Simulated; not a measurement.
# C on a two-dimensional sheet of InP of the honeycomb type: an adsorbate along a line and in height, part 2 of 2

A grid of calculations on C on a two-dimensional sheet of InP of the honeycomb type (2 atoms of substrate and one adsorbate in a 1 × 1 cell), to see where the energy is lowest and how it rises around there.

DFT PBE+D3(BJ), scalar-relativistic, plane waves, PAW. The steps go on from the part before.

## 7. Grid point (2.43 Å, 1.02 Å)

Input file input.yaml:

```yaml
crystal:
  lattice:
    - [4.2027850595, 0.0, 0.0]
    - [-2.1013925297, 3.6397186282, 0.0]
    - [0.0, 0.0, 17.5042367969]
  atoms:
    - { symbol: In, position: [0.3333333333, 0.6666666667, 0.2573226613] }
    - { symbol: P, position: [0.6666666667, 0.3333333333, 0.2285161042] }
    - { symbol: C, position: [0.6666666667, 0.3333333333, 0.3155942679], spin: 2.0 }
basis:
  ecutwfc: 420
kpoints:
  mp_grid: { grid: [9, 9, 1] }
hamiltonian:
  xc: pbe
  pseudopotentials: { kind: paw, paw: { folder: soft_1 } }
  dispersion: d3bj
scf:
  occupations: { method: gaussian, width: 0.05 }
output:
  forces: true
  eigenvalues: true
  populations: true
magnetization:
  spin_polarized: true
efield:
  axis: 3
  dipole_correction: true
  ramp_width: 0.04
```

The run is started by

```
dft run input.yaml --threads 1 --pin off --max-ram 3072MiB --backend cpu --events-out ev --progress --plain --runs-dir out
```

Output (excerpt; [...] marks lines left out):

```text
[...]
WARN: the starting moments were not kept: the SCF closed with an absolute magnetisation of 8.2e-6 μB, where they sum to 2 μB in size (1 site). That is at most 0.1 of that sum. Measured as dr2_m measures the in/out step, that magnetisation stands 5.5e-12 eV from none, at or under the [...]
this state was not tested for a lower state beside it, because the mixer in use, unlike msr1, does not test its closes by its own steps (another_mixer; see scf.mixing.algorithm and scf.lower_state_search)
SCF converged after 18 iterations
Magnetization: -0.0000 μB (11.0000 up, 11.0000 down)
Absolute magnetization: 0.0000 μB (∫|ρ↑−ρ↓|, with the PAW one-centre terms)
Spin contamination: 0.0000 ħ² per cell (⟨S²⟩ above its minimum at these occupations)
Per-site moments (μB) at R_I (Å): [(-8.393586999944206e-9, 1.0223057913698723), (-3.612160663617297e-8, 0.6287476788631591), (-8.220250738481092e-7, 0.6287476788631591)]
Free energy (F): -6598.873402 eV
[...]
E sigma→0 (E₀):  -6598.873397 eV
Entropy (-TS):   -0.000010 eV (-0.003 meV/atom)
Fermi energy:    -2.496213 eV
Dipole field:    D = -0.136782 V/Å  (p = -0.202402 e·Å, saw-weighted, corrected)
Work function:   Φ+ = 6.5299 eV   Φ− = 4.1356 eV
Levels:          The Fermi level and band energies are counted from a zero that moves with the ramp; work functions are not
[...]
--- Forces (eV/Å), atoms counted from 1 ---
  atom   1  In     0.00000000    -0.00000000     1.24962866
  atom   2  P     -0.00000000     0.00000000    -9.22580571
  atom   3  C      0.00000000    -0.00000000     7.97618252
[...]
--- Band table (eV; the first three rows and the last of 24) ---
  k-point 0 ↑: bands = ["-18.5300", "-17.9925", "-17.9925", "-17.6511", "-17.6511", "-16.8496", "-10.1946", "-6.3833", "-6.3833", "-5.5565", "-3.2828", "-0.6007", "-0.6007", "0.5069", "0.5928", "0.5928"]
[...]
--- Löwdin populations: 3 sites ---
  site symbol       q [e]    m [muB]
     0     In     12.6573     0.0000
     1      P      4.5503     0.0000
     2      C      4.5351    -0.0000
  spilling = 0.011696 (of n_electrons = 22.000000)
```

It took 26 s on 1 thread of Arm Neoverse V1, shared host; peak memory 0.45 GiB.

Read from this run: gap on the mesh 0.26 eV (a mesh can miss band crossings, so it may be none); dipole along +c -0.202 e·Å per cell.

## 8. Point (4.85 Å, 1.67 Å)

input.yaml, as its differences from that of step 7:

```diff
@@ -8,3 +8,3 @@
     - { symbol: P, position: [0.6666666667, 0.3333333333, 0.2285161042] }
-    - { symbol: C, position: [0.6666666667, 0.3333333333, 0.3155942679], spin: 2.0 }
+    - { symbol: C, position: [1.0, 0.0, 0.3527281348], spin: 2.0 }
 basis:
```

The run is started by

```
dft run input.yaml --threads 1 --pin off --max-ram 3072MiB --backend cpu --events-out ev --progress --plain --runs-dir out
```

Output (excerpt; [...] marks lines left out):

```text
Warning: RAYON_NUM_THREADS=1 ignored (pool sized by the plan → 1); use --threads N
[...]
[... 5 set-up lines as earlier in the session ...]
[...]
Crystal: 3 atoms, lattice volume = 267.762 Å³
Basis set: ecut = 420 eV, 5165 PW (Γ), exchange–correlation on 60×60×240 points (8 copies of the dense FFT grid, shifted against one another)
Bands: 16, of which v1, the nominal top of the filled ones, is band 11 counted from 1 (10 counted from 0)
[... 1 set-up line as earlier in the session ...]
k-points: 12 of 81 (time reversal used)
[...]
Starting moments: Σ|m| = 2 μB on 1 of 3 sites
[...]
E sigma→0 (E₀):  -6597.864141 eV
Entropy (-TS):   -0.001116 eV (-0.372 meV/atom)
Fermi energy:    -2.391792 eV
Dipole field:    D = -0.075463 V/Å  (p = -0.111666 e·Å, saw-weighted, corrected)
Work function:   Φ+ = 5.7740 eV   Φ− = 4.4531 eV
Levels:          The Fermi level and band energies are counted from a zero that moves with the ramp; work functions are not
[...]
--- Forces (eV/Å), atoms counted from 1 ---
  atom   1  In     0.00000000    -0.00000000     0.85909315
  atom   2  P     -0.00000000     0.00000000    -0.17140663
  atom   3  C     -0.00000000     0.00000000    -0.68771698
[...]
--- Band table (eV; the first three rows and the last of 24) ---
  k-point 0 ↑: bands = ["-17.1635", "-17.0699", "-17.0699", "-16.9325", "-16.9325", "-13.7816", "-11.3665", "-4.7399", "-3.5597", "-3.5597", "-2.8613", "-2.8613", "-2.7257", "-1.4901", "1.6038", "2.1109"]
[...]
--- Löwdin populations: 3 sites ---
  site symbol       q [e]    m [muB]
     0     In     12.5485     0.1135
     1      P      5.1295    -0.1482
     2      C      4.2279     2.0147
  spilling = 0.004275 (of n_electrons = 22.000000)
```

It took 19 s on 1 thread of Arm Neoverse V1, shared host; peak memory 0.45 GiB.

From the log: work function 5.77 eV (top face), 4.45 eV (bottom face); dipole along +c -0.112 e·Å per cell.

## 9. Point (6.47 Å, 3.93 Å)

input.yaml, as its differences from that of step 8:

```diff
@@ -8,3 +8,3 @@
     - { symbol: P, position: [0.6666666667, 0.3333333333, 0.2285161042] }
-    - { symbol: C, position: [1.0, 0.0, 0.3527281348], spin: 2.0 }
+    - { symbol: C, position: [1.2222222222, -0.2222222222, 0.4818397337], spin: 2.0 }
 basis:
```

The run is started by

```
dft run input.yaml --threads 1 --pin off --max-ram 3072MiB --backend cpu --events-out ev --progress --plain --runs-dir out
```

Output (excerpt; [...] marks lines left out):

```text
[...]
SCF converged after 18 iterations
Magnetization: 2.0078 μB (12.0039 up, 9.9961 down)
Absolute magnetization: 2.1225 μB (∫|ρ↑−ρ↓|, with the PAW one-centre terms)
Spin contamination: 0.0712 ħ² per cell (⟨S²⟩ above its minimum at these occupations)
Per-site moments (μB) at R_I (Å): [(0.0008579708748216847, 1.0223057912757074), (-0.026116059090336607, 1.0223057912757074), (1.920973763723234, 1.6551019602694166)]
Free energy (F): -6596.824584 eV
[...]
E sigma→0 (E₀):  -6596.821938 eV
Entropy (-TS):   -0.005292 eV (-1.764 meV/atom)
Fermi energy:    -3.106123 eV
Dipole field:    D = -0.035597 V/Å  (p = -0.052675 e·Å, saw-weighted, corrected)
Work function:   Φ+ = 6.2736 eV   Φ− = 5.6505 eV
Levels:          The Fermi level and band energies are counted from a zero that moves with the ramp; work functions are not
[...]
--- Forces (eV/Å), atoms counted from 1 ---
  atom   1  In    -0.01218529     0.00703518     0.19843532
  atom   2  P     -0.00637151     0.00367859    -0.04503478
  atom   3  C      0.01856233    -0.01071697    -0.15339415
[...]
--- Band table (eV; the first three rows and the last of 50) ---
  k-point 0 ↑: bands = ["-17.1629", "-17.0473", "-17.0464", "-16.9373", "-16.9365", "-13.1738", "-11.9236", "-5.0078", "-3.4537", "-3.2733", "-3.2707", "-2.8454", "-2.8180", "-1.9088", "1.2350", "1.9183"]
[...]
--- Löwdin populations: 3 sites ---
  site symbol       q [e]    m [muB]
     0     In     12.5775     0.0091
     1      P      5.2964    -0.0582
     2      C      4.0529     2.0552
  spilling = 0.003328 (of n_electrons = 22.000000)
```

It took 40 s on 1 thread of Arm Neoverse V1, shared host; peak memory 0.52 GiB.

From the log: work function 6.27 eV (top face), 5.65 eV (bottom face); dipole along +c -0.053 e·Å per cell.

## 10. Grid point (0.81 Å, 1.67 Å)

input.yaml, as its differences from that of step 9:

```diff
@@ -8,3 +8,3 @@
     - { symbol: P, position: [0.6666666667, 0.3333333333, 0.2285161042] }
-    - { symbol: C, position: [1.2222222222, -0.2222222222, 0.4818397337], spin: 2.0 }
+    - { symbol: C, position: [0.4444444444, 0.5555555556, 0.3527281348], spin: 2.0 }
 basis:
```

The run is started by

```
dft run input.yaml --threads 1 --pin off --max-ram 3072MiB --backend cpu --events-out ev --progress --plain --runs-dir out
```

Output (excerpt; [...] marks lines left out):

```text
Warning: RAYON_NUM_THREADS=1 ignored (pool sized by the plan → 1); use --threads N
[...]
[... 5 set-up lines as earlier in the session ...]
[...]
Crystal: 3 atoms, lattice volume = 267.762 Å³
Basis set: ecut = 420 eV, 5165 PW (Γ), exchange–correlation on 60×60×240 points (8 copies of the dense FFT grid, shifted against one another)
Bands: 16, of which v1, the nominal top of the filled ones, is band 11 counted from 1 (10 counted from 0)
[... 1 set-up line as earlier in the session ...]
k-points: 25 of 81 (time reversal used)
[...]
Starting moments: Σ|m| = 2 μB on 1 of 3 sites
[...]
E sigma→0 (E₀):  -6597.271525 eV
Entropy (-TS):   -0.000554 eV (-0.185 meV/atom)
Fermi energy:    -2.753404 eV
Dipole field:    D = -0.067727 V/Å  (p = -0.100218 e·Å, saw-weighted, corrected)
Work function:   Φ+ = 6.0674 eV   Φ− = 4.8819 eV
Levels:          The Fermi level and band energies are counted from a zero that moves with the ramp; work functions are not
[...]
--- Forces (eV/Å), atoms counted from 1 ---
  atom   1  In    -3.04726279     1.75933799    -5.15972951
  atom   2  P     -0.33423349     0.19296979    -0.13891810
  atom   3  C      3.38147778    -1.95229711     5.29868989
[...]
--- Band table (eV; the first three rows and the last of 50) ---
  k-point 0 ↑: bands = ["-18.2518", "-17.4016", "-17.3822", "-17.2606", "-17.1376", "-14.5314", "-11.3673", "-5.1676", "-4.3883", "-4.0033", "-3.7051", "-3.1437", "-1.7083", "-0.8229", "1.5994", "2.0076"]
[...]
--- Löwdin populations: 3 sites ---
  site symbol       q [e]    m [muB]
     0     In     12.4771     0.0496
     1      P      5.1622     0.0286
     2      C      4.2365     1.8762
  spilling = 0.005644 (of n_electrons = 22.000000)
```

Run time: 33 s. Hardware: 1 thread of Arm Neoverse V1, shared host; peak memory 0.51 GiB.

This gives work function 6.07 eV (top face), 4.88 eV (bottom face); dipole along +c -0.100 e·Å per cell.

## 11. All points together

54 points were computed, and 18 have no value (skipped by design, atoms too close, or no result). Energies in eV, from the lowest computed point:

```tsv
height of C3 above the plane of In1 (Å) ↓, position of C3 along the long diagonal of the hexagonal surface cell, from above In1 (Å) →	0.00	0.81	1.62	2.43	3.24	4.04	4.85	5.66	6.47
3.93	3.10	3.11	3.13	3.14	3.13	3.13	3.13	3.13	3.11
3.23	2.89	2.91	2.95	2.98	2.96	3.00	3.03	2.99	2.92
2.73	2.55	2.53	2.57	2.61	2.62	2.73	2.86	2.77	2.60
2.33	2.25	2.10	2.07	2.16	2.16	2.37	2.61	2.45	2.24
1.67	5.20	2.66	1.04	1.01	1.08	1.61	2.07	1.95	3.10
1.02	–	–	0.53	1.06	0.00	0.73	1.64	1.87	–
0.36	–	–	–	–	–	0.19	1.20	–	–
−0.30	–	–	–	–	–	–	1.10	–	–
```

The magnetic moment (μB per cell) at each point:

```tsv
height of C3 above the plane of In1 (Å) ↓, position of C3 along the long diagonal of the hexagonal surface cell, from above In1 (Å) →	0.00	0.81	1.62	2.43	3.24	4.04	4.85	5.66	6.47
3.93	2.01	2.00	2.00	2.00	2.00	2.01	2.04	2.03	2.01
3.23	2.00	2.00	2.00	2.00	2.00	2.00	2.00	2.00	2.00
2.73	2.00	2.00	2.00	1.99	2.00	2.00	2.00	2.00	2.00
2.33	2.00	2.00	2.00	1.98	2.00	2.00	2.00	2.00	2.00
1.67	1.98	1.98	1.95	0.14	1.18	1.98	2.00	1.75	1.98
1.02	–	–	0.96	0.00	0.19	0.00	0.49	0.02	–
0.36	–	–	–	–	–	0.00	0.12	–	–
−0.30	–	–	–	–	–	–	0.00	–	–
```

On the same grid, dipole moment (e·Å):

```tsv
height of C3 above the plane of In1 (Å) ↓, position of C3 along the long diagonal of the hexagonal surface cell, from above In1 (Å) →	0.00	0.81	1.62	2.43	3.24	4.04	4.85	5.66	6.47
3.93	−0.05	−0.05	−0.06	−0.06	−0.06	−0.05	−0.05	−0.05	−0.05
3.23	−0.06	−0.06	−0.06	−0.08	−0.06	−0.06	−0.06	−0.06	−0.06
2.73	−0.08	−0.07	−0.08	−0.10	−0.09	−0.08	−0.08	−0.08	−0.08
2.33	−0.11	−0.09	−0.11	−0.12	−0.11	−0.09	−0.10	−0.10	−0.10
1.67	−0.12	−0.10	−0.14	−0.17	−0.14	−0.10	−0.11	−0.10	−0.10
1.02	–	–	−0.14	−0.20	−0.16	−0.09	−0.06	−0.09	–
0.36	–	–	–	–	–	−0.03	−0.01	–	–
−0.30	–	–	–	–	–	–	0.09	–	–
```

## 12. What came out

The summary covers parts 1 to 2.

| quantity | value |
| --- | --- |
| lowest point | (3.24 Å, 1.02 Å) [nearest 1 P at 1.73 Å] |
| highest computed point (blank points may lie higher) | (0.00 Å, 1.67 Å), 5.20 eV above the lowest |
| magnetic moment (μB per cell) | 0.00 at (2.43 Å, 1.02 Å) to 2.04 at (4.85 Å, 3.93 Å); 0.19 at the lowest point |
| dipole moment (e·Å) | −0.20 at (2.43 Å, 1.02 Å) to 0.09 at (4.85 Å, −0.30 Å); −0.16 at the lowest point |
| time for all points | 35 min on 1 thread, shared host |

What this shows: The lowest computed point is at (3.24 Å, 1.02 Å) [nearest 1 P at 1.73 Å]. The highest computed point, (0.00 Å, 1.67 Å) [nearest 1 In at 1.67 Å], lies 5.20 eV above the lowest. Between some neighbouring points the energy changes steeply, from close contacts of the rigid frames or a change of state; the map doesn't tell which. The host is rigid and the atom is kept to this plane, so wells and barriers of the map are not those of diffusion. The gap on the mesh closes on part of the grid. Where forces pass 15 eV/Å atoms stand far too close, the PAW spheres overlap strongly and those numbers are rough.

Spin-orbit coupling is left out, though the cell holds In; it can move the gap.
